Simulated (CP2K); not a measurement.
# PBE0/TZV2P-MOLOPT-PBE0-GTH (core potential) run of CuCl (cuprous chloride)

What is the vertical ionisation energy of CuCl (cuprous chloride) at PBE0/TZV2P-MOLOPT-PBE0-GTH (core potential)? 

The results are computed with CP2K 2026.2.

7 further runs of the same task are left out: 4 that didn't finish, 3 set aside as unsound or not needed.

## 1. The structure to begin with

The species is CuCl (2 atoms), meant as a singlet with charge 0. As SMILES, `[Cl][Cu]`. The shape is that of a PBE0-D4/def2-TZVP optimisation.

Bond lengths: Cl1–Cu2 2.076 Å.

## 2. The energy at PBE0/TZV2P-MOLOPT-PBE0-GTH (core potential)

The input, gas.inp:

```
&FORCE_EVAL
 METHOD Quickstep
 &DFT
  BASIS_SET_FILE_NAME BASIS_MOLOPT_UZH
  BASIS_SET_FILE_NAME BASIS_ADMM_UZH
  POTENTIAL_FILE_NAME POTENTIAL_UZH
  CHARGE 0
  MULTIPLICITY 1
  &QS
   METHOD GPW
   EPS_DEFAULT 1.0E-10
  &END QS
  &MGRID
   CUTOFF 400
   REL_CUTOFF 50
   NGRIDS 4
  &END MGRID
  &POISSON
   PERIODIC NONE
   POISSON_SOLVER MULTIPOLE
  &END POISSON
  &SCF
   SCF_GUESS ATOMIC
   EPS_SCF 1.0E-06
   MAX_SCF 30
   &OT ON
    MINIMIZER DIIS
    PRECONDITIONER FULL_SINGLE_INVERSE
   &END OT
   &OUTER_SCF
    EPS_SCF 1.0E-06
    MAX_SCF 5
   &END OUTER_SCF
  &END SCF
  &XC
   &XC_FUNCTIONAL
    &PBE
     SCALE_X 0.75
     SCALE_C 1.0
    &END PBE
   &END XC_FUNCTIONAL
   &HF
    FRACTION 0.25
    &SCREENING
     EPS_SCHWARZ 1.0E-09
     SCREEN_ON_INITIAL_P F
    &END SCREENING
    &INTERACTION_POTENTIAL
     POTENTIAL_TYPE COULOMB
    &END INTERACTION_POTENTIAL
    &MEMORY
     MAX_MEMORY 1050
    &END MEMORY
   &END HF
  &END XC
  &AUXILIARY_DENSITY_MATRIX_METHOD
   ADMM_TYPE ADMMS
   EXCH_CORRECTION_FUNC PBEX
  &END AUXILIARY_DENSITY_MATRIX_METHOD
  &PRINT
   &MOMENTS
    PERIODIC F
    REFERENCE COM
    MAX_MOMENT 1
   &END MOMENTS
   &MO_CUBES
    NLUMO 1
    NHOMO -1
    WRITE_CUBE F
   &END MO_CUBES
   &HIRSHFELD OFF
   &END HIRSHFELD
  &END PRINT
 &END DFT
 &SUBSYS
  &CELL
   ABC [angstrom] 8.8 7.6 7.9
   PERIODIC NONE
  &END CELL
  &COORD
   Cl     0.898300    -0.345200     0.446400
   Cu    -0.868800     0.285000    -0.442400
  &END COORD
  &TOPOLOGY
   &CENTER_COORDINATES
   &END CENTER_COORDINATES
  &END TOPOLOGY
  &KIND Cl
   BASIS_SET ORB TZV2P-MOLOPT-PBE0-GTH-q7
   BASIS_SET AUX_FIT admm-tzp-q7
   POTENTIAL GTH-PBE0-q7
  &END KIND
  &KIND Cu
   BASIS_SET ORB TZV2P-MOLOPT-PBE0-GTH-q11
   BASIS_SET AUX_FIT admm-tzp-q11
   POTENTIAL GTH-PBE0-q11
  &END KIND
 &END SUBSYS
&END FORCE_EVAL

&GLOBAL
 PROJECT gas
 RUN_TYPE ENERGY
 PRINT_LEVEL MEDIUM
&END GLOBAL
```

On the command line:

```
$ OMP_NUM_THREADS=1 cp2k.psmp gas.inp > gas.out
```

The log of the run:

```text
CP2K| version string:                                       CP2K version 2026.2
[...]
 GLOBAL| Method name                                                        CP2K
[...]
 GLOBAL| Run type                                                         ENERGY
[...]
 DFT| Spin restricted Kohn-Sham (RKS) calculation                            RKS
 DFT| Multiplicity                                                             1
[...]
 DFT| Charge                                                                   0
[...]
 FUNCTIONAL| PBE:
 QS| Method:                                                                 GPW
[...]
 QS| Density cutoff [a.u.]:                                                200.0
[...]
 QS| Relative density cutoff [a.u.]:                                        25.0
[...]
                             - Atoms:                                          2
[...]
                             - Spherical basis functions:                     70
[...]
 Number of electrons:                                                         18
[...]
     1 OT DIIS     0.80E-01    3.4     0.07550366       -62.7807952371 -6.28E+01
[...]
    25 OT DIIS     0.80E-01    2.0     0.00000071       -63.2649045508 -2.32E-10
  *** SCF run converged in    25 steps ***
[...]
  Overlap energy of the core charge distribution:               0.00000008032697
  Self energy of the core charge distribution:                -98.61685414119809
  Core Hamiltonian energy:                                     29.80975459283434
  Hartree energy:                                              15.86418623567364
  Exchange-correlation energy:                                 -8.21890640960808
  Hartree-Fock Exchange energy:                                -2.10308490885276
  Total energy:                                               -63.26490455082397
[...]
                     Mulliken Population Analysis
 #  Atom  Element  Kind  Atomic population                           Net charge
       1     Cl       1          7.450684                             -0.450684
       2     Cu       2         10.549316                              0.450684
 # Total charge                             18.000000                 -0.000000
[...]
  Dipole moment [Debye]
    X= -0.4139204E+01 Y=  0.1497989E+01 Z= -0.2103483E+01  Total=      4.8786904
[...]
 HOMO - LUMO gap [eV] :    4.402393
 ENERGY| Total FORCE_EVAL ( QS ) energy [hartree]            -63.264904550823971
[...]
```

Wall time 52 s (1 thread of Arm Neoverse N1, shared host); peak memory 0.56 GiB.

## 3. The doublet cation at the same level

The input, molecule.inp:

```
&GLOBAL
 PROJECT_NAME molecule
 RUN_TYPE ENERGY
 PRINT_LEVEL MEDIUM
&END

&FORCE_EVAL
 METHOD QUICKSTEP
 &DFT
  BASIS_SET_FILE_NAME BASIS_MOLOPT_UZH
  BASIS_SET_FILE_NAME BASIS_ADMM_UZH
  POTENTIAL_FILE_NAME POTENTIAL_UZH
  CHARGE 1
  MULTIPLICITY 2
  LSD T
  &QS
   METHOD GPW
   EPS_DEFAULT 1.0E-10
  &END
  # real-space grids
  &MGRID
   CUTOFF 400
   REL_CUTOFF 50
   NGRIDS 4
  &END
  &POISSON
   PERIODIC NONE
   POISSON_SOLVER MULTIPOLE
  &END
  # SCF settings
  &SCF
   SCF_GUESS ATOMIC
   EPS_SCF 1.0E-06
   MAX_SCF 50
   &OT
    MINIMIZER DIIS
    PRECONDITIONER FULL_ALL
   &END
   &OUTER_SCF
    EPS_SCF 1.0E-06
    MAX_SCF 8
   &END
  &END
  # functional
  &XC
   &XC_FUNCTIONAL
    &PBE
     SCALE_X 0.75
     SCALE_C 1.0
    &END
   &END
   &HF
    FRACTION 0.25
    &SCREENING
     EPS_SCHWARZ 1.0E-09
    &END
    &MEMORY
     MAX_MEMORY 1050
    &END
   &END
  &END
  &AUXILIARY_DENSITY_MATRIX_METHOD
   ADMM_TYPE ADMMS
   EXCH_CORRECTION_FUNC PBEX
  &END
  # extra output
  &PRINT
   &MOMENTS
    PERIODIC F
    REFERENCE COM
    MAX_MOMENT 1
   &END
   &MO_CUBES
    NLUMO 5
    NHOMO -1
    WRITE_CUBE F
   &END
   &HIRSHFELD OFF
   &END
  &END
 &END
 &SUBSYS
  # vacuum box
  &CELL
   ABC 8.8 7.6 7.9
   PERIODIC NONE
  &END
  &COORD
   Cl     0.898300    -0.345200     0.446400
   Cu    -0.868800     0.285000    -0.442400
  &END
  &TOPOLOGY
   &CENTER_COORDINATES
   &END
  &END
  &KIND Cl
   BASIS_SET ORB TZV2P-MOLOPT-PBE0-GTH-q7
   BASIS_SET AUX_FIT admm-tzp-q7
   POTENTIAL GTH-PBE0-q7
  &END
  &KIND Cu
   BASIS_SET ORB TZV2P-MOLOPT-PBE0-GTH-q11
   BASIS_SET AUX_FIT admm-tzp-q11
   POTENTIAL GTH-PBE0-q11
  &END
 &END
&END
```

On the command line:

```
$ OMP_NUM_THREADS=1 cp2k.psmp molecule.inp > molecule.out
```

The log of the run:

```text
CP2K| version string:                                       CP2K version 2026.2
[...]
 GLOBAL| Method name                                                        CP2K
[...]
 GLOBAL| Run type                                                         ENERGY
[...]
 DFT| Spin unrestricted (spin-polarized) Kohn-Sham calculation               UKS
 DFT| Multiplicity                                                             2
[...]
 DFT| Charge                                                                   1
[...]
 FUNCTIONAL| PBE:
 QS| Method:                                                                 GPW
[...]
 QS| Density cutoff [a.u.]:                                                200.0
[...]
 QS| Relative density cutoff [a.u.]:                                        25.0
[...]
                             - Atoms:                                          2
[...]
                             - Spherical basis functions:                     70
[...]
 Number of electrons:                                                          9
[...]
     1 OT DIIS     0.15E+00    6.6     0.04318621       -62.1981798550 -6.22E+01
[...]
    48 OT DIIS     0.15E+00    5.3     0.00000064       -62.9015764793 -4.48E-09
  *** SCF run converged in    48 steps ***
[...]
  Overlap energy of the core charge distribution:               0.00000008032697
  Self energy of the core charge distribution:                -98.61685414119809
  Core Hamiltonian energy:                                     29.37634808573399
  Hartree energy:                                              16.31587979947767
  Exchange-correlation energy:                                 -7.95505809118854
  Hartree-Fock Exchange energy:                                -2.02189221245576
  Total energy:                                               -62.90157647930375
[...]
                     Mulliken Population Analysis
 #  Atom  Element  Kind  Atomic population (alpha,beta) Net charge  Spin moment
       1     Cl       1         3.775514     3.138371     0.086115     0.637143
       2     Cu       2         5.224486     4.861629     0.913885     0.362857
 # Total charge and spin        9.000000     8.000000     1.000000     1.000000
[...]
  Dipole moment [Debye]
    X= -0.2786043E+01 Y=  0.1006026E+01 Z= -0.1412339E+01  Total=      3.2815888
[...]
 WARNING : did not converge in ot_eigensolver
 number of iterations          299  exceeded maximum
 current gradient / target gradient   4.1324160306587042E-005  /    1.0000000000000001E-005
[...]
 HOMO - LUMO gap [eV] :    2.979474
 ENERGY| Total FORCE_EVAL ( QS ) energy [hartree]            -62.901576479303749
[...]
```

It took 8.7 min on 1 thread of Arm Neoverse N1, shared host; peak memory 0.72 GiB.

## 4. Results

At PBE0/TZV2P-MOLOPT-PBE0-GTH (core potential):

| quantity | value |
| --- | --- |
| singlet CuCl: total energy | -63.26490 Eh |
| singlet CuCl: dipole moment | 4.88 D |
| singlet CuCl: HOMO energy | -7.37 eV |
| singlet CuCl: LUMO energy | -2.97 eV |
| singlet CuCl: HOMO–LUMO gap | 4.40 eV |
| doublet cation: total energy | -62.90158 Eh |
| doublet cation: HOMO energy (highest over α and β) | -15.51 eV |
| doublet cation: LUMO energy (lowest over α and β) | -12.53 eV |
| doublet cation: ⟨S²⟩ | 0.758 |
| vertical ionisation energy (to the doublet cation) | 9.887 eV |

What this shows: The vertical ionisation energy comes to 9.89 eV (228 kcal/mol). −ε(HOMO) before ionisation, 7.37 eV, is 2.52 eV below this ionisation energy.
